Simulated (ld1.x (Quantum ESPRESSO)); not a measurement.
# A TM potential for promethium, from input to tests, part 2 of 2

Aim: build the potential from the settings below, then test how well it stands in for the atom: other configurations, scattering, ghost states and the plane-wave cutoff that it needs.

ld1.x (Quantum ESPRESSO) 7.5; LDA (PW92), scalar-relativistic. Earlier steps stand in the parts before.

## (3) Testing the new file in other configurations

Contents of Pm.test.in:

```
 &input
   title='Pm', zed=61., rel=1, dft='PW', iswitch=2,
   config='[Xe] 4f4.5 5d0.5 6s2 6p0'
 /
 &test
   file_pseudo='Pm.UPF', nconf=10,
   configts(1)='4f4.5 5d0.5 6s2 6p0',
   configts(2)='4f5 5d0 6s2 6p0',
   configts(3)='4f5 5d0 6s1 6p0',
   configts(4)='4f5 5d0 6s0 6p0',
   configts(5)='4f4 5d1 6s2 6p0',
   configts(6)='4f6 5d0 6s0 6p0',
   configts(7)='4f5 5d0.5 6s1.5 6p0',
   configts(8)='4f5 5d1 6s1 6p0',
   configts(9)='4f4.5 5d0.5 6s2 6p0', lsdts(9)=1,
   configts(10)='4f5 5d0 6s2 6p0', lsdts(10)=1
 /
```

Started as:

```console
$ ld1.x < Pm.test.in > Pm.test.out
```

Pm.test.out, the pseudopotential blocks, each with the warnings that came before it:

```text
     BEWARE! Errors in PS-KS equations
     ---------------------- Testing the pseudopotential ----------------------

     Pm
     scalar relativistic calculation

     atomic number is 61.00   valence charge is  7.00
     dft =PW   lsd =0 sic =0 latt =0  beta=0.20 tr2=1.0E-14
     mesh =1259 r(mesh) = 100.89962 xmin = -7.00 dx = 0.01250

     n l     nl             e AE (Ry)        e PS (Ry)    De AE-PS (Ry)
     4 3     4F   1( 4.50)       -0.35778       -0.35775       -0.00002
     3 2     5D   1( 0.50)       -0.18092       -0.18092       -0.00000
     1 0     6S   1( 2.00)       -0.28613       -0.28613        0.00000
     2 1     6P   1( 0.00)       -0.09888       -0.09888        0.00000

     eps = 3.2E-15  iter =  9

     Etot =  -20026.979947 Ry,  -10013.489974 Ha, -272480.943343 eV
     Etotps =   -50.193831 Ry,     -25.096915 Ha,    -682.921861 eV

     Ekin =     113.897898 Ry,      56.948949 Ha,    1549.659847 eV
     Encl =     -67.033929 Ry,     -33.516964 Ha,    -912.043060 eV
     Ehrt =      26.509502 Ry,      13.254751 Ha,     360.680149 eV
     Ecxc =     -33.135625 Ry,     -16.567812 Ha,    -450.833140 eV
     (Ecc =     -22.071721 Ry,     -11.035861 Ha,    -300.301067 eV)
     Epseu=     -90.431678 Ry,     -45.215839 Ha,   -1230.385656 eV

     ---------------------- End of pseudopotential test ----------------------

     Warning: n=2, l=1 expected 0 nodes, found 1
     ---------------------- Testing the pseudopotential ----------------------

     Pm
     [...]
     n l     nl             e AE (Ry)        e PS (Ry)    De AE-PS (Ry)
     4 3     4F   1( 5.00)       -0.17237       -0.11635       -0.05602  !
     3 2     5D   1( 0.00)       -0.14317       -0.13660       -0.00658  !
     1 0     6S   1( 2.00)       -0.27034       -0.27166        0.00132
     2 1     6P   1( 0.00)       -0.09306       -0.09306        0.00000

     eps = 1.2E-15  iter = 14

     Etot =  -20027.031675 Ry,  -10013.515838 Ha, -272481.647137 eV
     Etotps =   -50.230330 Ry,     -25.115165 Ha,    -683.418453 eV
     dEtot_ae =      -0.051728 Ry
     dEtot_ps =      -0.036499 Ry,   Delta E=      -0.015229 Ry

     [...]
     ---------------------- End of pseudopotential test ----------------------

     ---------------------- Testing the pseudopotential ----------------------

     Pm
     [...]
     n l     nl             e AE (Ry)        e PS (Ry)    De AE-PS (Ry)
     4 3     4F   1( 5.00)       -0.61925       -0.55808       -0.06117  !
     3 2     5D   1( 0.00)       -0.55056       -0.54333       -0.00723  !
     1 0     6S   1( 1.00)       -0.62951       -0.63229        0.00279
     2 1     6P   1( 0.00)       -0.39792       -0.39792        0.00000

     eps = 6.4E-15  iter = 12

     Etot =  -20026.585585 Ry,  -10013.292792 Ha, -272475.577768 eV
     Etotps =   -49.782254 Ry,     -24.891127 Ha,    -677.322077 eV
     dEtot_ae =       0.394362 Ry
     dEtot_ps =       0.411577 Ry,   Delta E=      -0.017214 Ry

     [...]
     ---------------------- End of pseudopotential test ----------------------

     ---------------------- Testing the pseudopotential ----------------------

     Pm
     [...]
     n l     nl             e AE (Ry)        e PS (Ry)    De AE-PS (Ry)
     4 3     4F   1( 5.00)       -1.13763       -1.07719       -0.06044  !
     3 2     5D   1( 0.00)       -1.01088       -1.00996       -0.00093
     1 0     6S   1( 0.00)       -0.99959       -1.01181        0.01223  !
     2 1     6P   1( 0.00)       -0.70479       -0.70479        0.00000

     eps = 6.5E-15  iter =  9

     Etot =  -20025.766883 Ry,  -10012.883442 Ha, -272464.438765 eV
     Etotps =   -48.957542 Ry,     -24.478771 Ha,    -666.101297 eV
     dEtot_ae =       1.213064 Ry
     dEtot_ps =       1.236289 Ry,   Delta E=      -0.023224 Ry

     [...]
     ---------------------- End of pseudopotential test ----------------------

     Warning: n=4, l=3 expected 0 nodes, found 1
     ---------------------- Testing the pseudopotential ----------------------

     Pm
     [...]
     n l     nl             e AE (Ry)        e PS (Ry)    De AE-PS (Ry)
     4 3     4F   1( 4.00)       -0.56562       -0.65479        0.08917  !
     3 2     5D   1( 1.00)       -0.21893       -0.23132        0.01240  !
     1 0     6S   1( 2.00)       -0.29934       -0.29745       -0.00189
     2 1     6P   1( 0.00)       -0.10289       -0.10289        0.00000

     eps = 5.7E-16  iter = 10

     Etot =  -20026.848361 Ry,  -10013.424181 Ha, -272479.153022 eV
     Etotps =   -50.045339 Ry,     -25.022670 Ha,    -680.901531 eV
     dEtot_ae =       0.131586 Ry
     dEtot_ps =       0.148491 Ry,   Delta E=      -0.016905 Ry

     [...]
     ---------------------- End of pseudopotential test ----------------------

     BEWARE! Errors in PS-KS equations
     Warning: n=1, l=0 expected 0 nodes, found 4
     Warning: n=3, l=2 expected 0 nodes, found 1
     ---------------------- Testing the pseudopotential ----------------------

     Pm
     [...]
     n l     nl             e AE (Ry)        e PS (Ry)    De AE-PS (Ry)
     4 3     4F   1( 6.00)       -0.24313       -0.07731       -0.16582  !
     3 2     5D   1( 0.00)       -0.40061       -0.40061        0.00000
     1 0     6S   1( 0.00)       -0.52975       -0.52975        0.00000
     2 1     6P   1( 0.00)       -0.32571       -0.32571        0.00000

     eps = 6.2E-24  iter =  4

     Etot =  -20026.420167 Ry,  -10013.210084 Ha, -272473.327146 eV
     Etotps =   -22.535599 Ry,     -11.267799 Ha,    -306.612442 eV
     dEtot_ae =       0.559780 Ry
     dEtot_ps =      27.658232 Ry,   Delta E=     -27.098452 Ry

     [...]
     ---------------------- End of pseudopotential test ----------------------

     BEWARE! Errors in PS-KS equations
     ---------------------- Testing the pseudopotential ----------------------

     Pm
     [...]
     n l     nl             e AE (Ry)        e PS (Ry)    De AE-PS (Ry)
     4 3     4F   1( 5.00)       -0.12825       -0.07215       -0.05610  !
     3 2     5D   1( 0.50)       -0.11731       -0.11286       -0.00445
     1 0     6S   1( 1.50)       -0.25487       -0.25801        0.00314
     2 1     6P   1( 0.00)       -0.08579       -0.08579        0.00000

     eps = 4.8E-15  iter = 17

     Etot =  -20026.965414 Ry,  -10013.482707 Ha, -272480.745610 eV
     Etotps =   -50.160127 Ry,     -25.080064 Ha,    -682.463296 eV
     dEtot_ae =       0.014533 Ry
     dEtot_ps =       0.033704 Ry,   Delta E=      -0.019171 Ry

     [...]
     ---------------------- End of pseudopotential test ----------------------

     ---------------------- Testing the pseudopotential ----------------------

     Pm
     [...]
     n l     nl             e AE (Ry)        e PS (Ry)    De AE-PS (Ry)
     4 3     4F   1( 5.00)       -0.09410       -0.04070       -0.05340  !
     3 2     5D   1( 1.00)       -0.09809       -0.09659       -0.00150
     1 0     6S   1( 1.00)       -0.24320       -0.24861        0.00542  !
     2 1     6P   1( 0.00)       -0.08126       -0.08126        0.00000

     eps = 6.3E-15  iter = 16

     Etot =  -20026.894689 Ry,  -10013.447345 Ha, -272479.783350 eV
     Etotps =   -50.085719 Ry,     -25.042859 Ha,    -681.450916 eV
     dEtot_ae =       0.085258 Ry
     dEtot_ps =       0.108112 Ry,   Delta E=      -0.022854 Ry

     [...]
     ---------------------- End of pseudopotential test ----------------------

     ---------------------- Testing the pseudopotential ----------------------

     Pm
     [...]
     n l     nl             e AE (Ry)        e PS (Ry)    De AE-PS (Ry)
     4 3     4F   1( 4.50)       -0.43407       -0.45430        0.02023  !
     3 2     5D   1( 0.50)       -0.20103       -0.19716       -0.00387
     1 0     6S   1( 1.00)       -0.29605       -0.29410       -0.00195
     2 1     6P   1( 0.00)       -0.10351       -0.10702        0.00351
     4 3     4F   2( 0.00)       -0.21434       -0.09299       -0.12135  !
     3 2     5D   2( 0.00)       -0.15042       -0.14478       -0.00564  !
     1 0     6S   2( 1.00)       -0.27145       -0.27249        0.00103
     2 1     6P   2( 0.00)       -0.09247       -0.09247        0.00000

     eps = 3.2E-15  iter = 13

     Etot =  -20027.234539 Ry,  -10013.617269 Ha, -272484.407237 eV
     Etotps =   -50.611549 Ry,     -25.305775 Ha,    -688.605207 eV
     dEtot_ae =      -0.254591 Ry
     dEtot_ps =      -0.417718 Ry,   Delta E=       0.163127 Ry

     [...]
     ---------------------- End of pseudopotential test ----------------------

     ---------------------- Testing the pseudopotential ----------------------

     Pm
     [...]
     n l     nl             e AE (Ry)        e PS (Ry)    De AE-PS (Ry)
     4 3     4F   1( 5.00)       -0.24264       -0.18517       -0.05748  !
     3 2     5D   1( 0.00)       -0.15763       -0.14420       -0.01343  !
     1 0     6S   1( 1.00)       -0.27635       -0.27522       -0.00113
     2 1     6P   1( 0.00)       -0.09572       -0.09572        0.00000
     4 3     4F   2( 0.00)       -0.01895       -0.00568       -0.01326  !
     3 2     5D   2( 0.00)       -0.11983       -0.10486       -0.01497  !
     1 0     6S   2( 1.00)       -0.26051       -0.25967       -0.00084
     2 1     6P   2( 0.00)       -0.08942       -0.08942        0.00000

     eps = 5.0E-15  iter = 11

     Etot =  -20027.314636 Ry,  -10013.657318 Ha, -272485.497015 eV
     Etotps =   -50.684059 Ry,     -25.342030 Ha,    -689.591760 eV
     dEtot_ae =      -0.334689 Ry
     dEtot_ps =      -0.490229 Ry,   Delta E=       0.155540 Ry

     [...]
     ---------------------- End of pseudopotential test ----------------------
```

2 tests gave no usable energy difference (4f6 5d0 6s0 6p0; 4f5 5d0.5 6s1.5 6p0).

Excitation and ionisation energies from 4f4.5 5d0.5 6s2 6p0, with the error of the potential. Spin-polarised rows fill open shells by Hund's rule and count from the unpolarised reference. A star marks tests that logged a warning.

| valence configuration | charge | ΔE all-electron (eV) | error AE − PS (meV) |
| --- | --- | --- | --- |
| 4f5 5d0 6s2 6p0 * | 0 | -0.704 | -207 |
| 4f5 5d0 6s1 6p0 | +1 | 5.366 | -234 |
| 4f5 5d0 6s0 6p0 | +2 | 16.505 | -316 |
| 4f4 5d1 6s2 6p0 * | 0 | 1.790 | -230 |
| 4f5 5d1 6s1 6p0 | 0 | 1.160 | -311 |
| 4f4.5 5d0.5 6s2 6p0 (spin-polarised) | 0 | -3.464 | +2219 |
| 4f5 5d0 6s2 6p0 (spin-polarised) | 0 | -4.554 | +2116 |

## (4) Scattering by logarithmic derivatives

Taken from the files of the generation run. The phase is arctan(r·u′/u) with u = r·R, unwrapped, with energies in Ry. A pole is an energy at which the radial function vanishes at the test radius. The pseudo phase is shifted by a multiple of π to meet the all-electron one at the reference energy. Levels narrower than the energy grid can be missing from the poles. The last column is the largest difference on the grid between −1 and +1 Ry.

| channel | radius (bohr) | reference (Ry) | poles AE | poles PS | window around the reference with phases within 0.05 rad (Ry) | largest difference near zero (rad) |
| --- | --- | --- | --- | --- | --- | --- |
| s | 4.57 | -0.29 | 0.18, 2.97 | -1.61, 0.18, 2.37 | -1.6 to 0.9 | 0.037 |
| p | 4.57 | -0.10 | -1.77, 0.75, 3.72 | -0.17, 0.79, 3.39 | -0.2 to 1.9 | 3.134 |
| d | 4.57 | -0.18 | -0.05, 1.86 | -0.05, 1.85, 4.97 | below 3.0 | 0.010 |
| f | 4.57 | -0.36 | -0.34, 1.37, 3.67 | -0.34, 1.42, 3.97 | below 0.6 | 0.054 |

Phases (rad) along the scan:

| E (Ry) | p AE | p PS | d AE | d PS |
| --- | --- | --- | --- | --- |
| -2.00 | 1.398 | 1.403 | 1.413 | 1.413 |
| -1.52 | -1.761 | 1.373 | 1.387 | 1.387 |
| -1.04 | -1.818 | 1.317 | 1.343 | 1.343 |
| -0.56 | -1.955 | 1.175 | 1.219 | 1.219 |
| -0.08 | -3.028 | -3.027 | -1.508 | -1.508 |
| 0.40 | -4.558 | -4.542 | -1.974 | -1.975 |
| 0.88 | -4.750 | -4.738 | -3.912 | -3.923 |
| 1.36 | -4.881 | -4.868 | -4.575 | -4.578 |
| 1.84 | -5.263 | -5.279 | -4.708 | -4.710 |
| 2.32 | -7.393 | -7.500 | -4.795 | -4.799 |
| 2.80 | -7.718 | -7.759 | -4.932 | -4.949 |
| 3.28 | -7.807 | -7.840 | -5.986 | -6.331 |
| 3.76 | -7.858 | -7.897 | -7.611 | -7.641 |
| 4.24 | -7.902 | -7.970 | -7.763 | -7.775 |
| 4.72 | -7.958 | -8.184 | -7.823 | -7.832 |

## (5) Cutoff and ghost test in a Bessel basis

This step uses the generator's waves and projectors in a separate script. Basis: spherical Bessel functions vanishing at 20 bohr, q² up to the cutoff; potential fixed at the reference.

All-electron valence levels (Ry): 6s -0.2861, 6p -0.0989, 4f -0.3578, 5d -0.1809. The lowest levels of each channel (Ry) by cutoff; the last column sums, over occupied levels, occupation times the distance from the level at 400 Ry. A positive value at high cutoff is not a bound level.

| cutoff (Ry) | s #1 | s #2 | p #1 | p #2 | f #1 | d #1 | Σ f·Δε (mRy) |
| --- | --- | --- | --- | --- | --- | --- | --- |
| 8 | -1.5263 | -0.2860 | -0.0988 | -0.0399 | 0.0942 | -0.1528 | 2048.0 |
| 15 | -1.6021 | -0.2861 | -0.1757 | -0.0988 | 0.0942 | -0.1799 | 2034.1 |
| 25 | -1.6026 | -0.2861 | -0.1773 | -0.0988 | 0.0942 | -0.1809 | 2033.6 |
| 40 | -1.6029 | -0.2861 | -0.1775 | -0.0988 | 0.0942 | -0.1809 | 2033.5 |
| 55 | -1.6029 | -0.2861 | -0.1775 | -0.0988 | 0.0942 | -0.1809 | 2033.5 |
| 90 | -1.6029 | -0.2861 | -0.1775 | -0.0988 | 0.0941 | -0.1809 | 2033.3 |
| 120 | -1.6029 | -0.2861 | -0.1775 | -0.0988 | 0.0917 | -0.1809 | 2022.3 |
| 180 | -1.6029 | -0.2861 | -0.1775 | -0.0988 | -0.3351 | -0.1809 | 101.7 |
| 230 | -1.6029 | -0.2861 | -0.1775 | -0.0988 | -0.3571 | -0.1809 | 2.7 |
| 260 | -1.6029 | -0.2861 | -0.1775 | -0.0988 | -0.3575 | -0.1809 | 1.2 |
| 400 | -1.6029 | -0.2861 | -0.1775 | -0.0988 | -0.3577 | -0.1809 | 0.0 |

The sum stays within 10 mRy from 230 Ry and within 1 mRy only somewhere over 300 Ry. The sum leaves out empty levels, which can need more. Ghost test: ghost states, bound below the all-electron valence or empty levels of the same l: s at -21.8 eV, p at -2.42 eV.

## (6) Results

The summary covers parts 1 to 2.

| quantity | value |
| --- | --- |
| cutoffs for 10 and 1 mRy, occupied levels | 230 Ry and over 300 Ry |
| bound ghosts | s at -21.81 eV, p at -2.42 eV |
| largest test error (AE − PS), unpolarised tests | -316 meV, for 4f5 5d0 6s0 6p0 (2 tests unsolved) |
| largest phase difference near zero energy, channels read | 3.134 rad |

In words: A bound ghost (s, p) makes it unfit for use: electrons can fall into a state that the atom doesn't have. By total energies transferability is poor: the largest error is 316 meV on 16.5 eV, for 4f5 5d0 6s0 6p0. The spin-polarised tests miss by far more, up to 2219 meV (4f4.5 5d0.5 6s2 6p0). Of the tests 2 gave no usable energy difference, which is a warning in itself. The potential is very hard: the looser tolerance needs 230 Ry. The tighter tolerance needs over 300 Ry, and converged work needs a cutoff nearer that. The slowest occupied level is 4f: taken alone it needs 230 Ry to come within 1 mRy, against 15 Ry for 5d. Of the channels read, p scatters worst near zero energy, by up to 3.13 rad. A step near π is an extra or missing state, not a misfit of shape. The pseudo curves have poles with no partner nearby in the atom's: s at -1.61 Ry, p at -0.17 Ry. These are tests on the free atom; a crystal test is still owed.

Time and hardware: the run behind this took 2.3 s (wall time) on one thread of Arm Neoverse V2. The machine was shared with other jobs, which can slow a run.
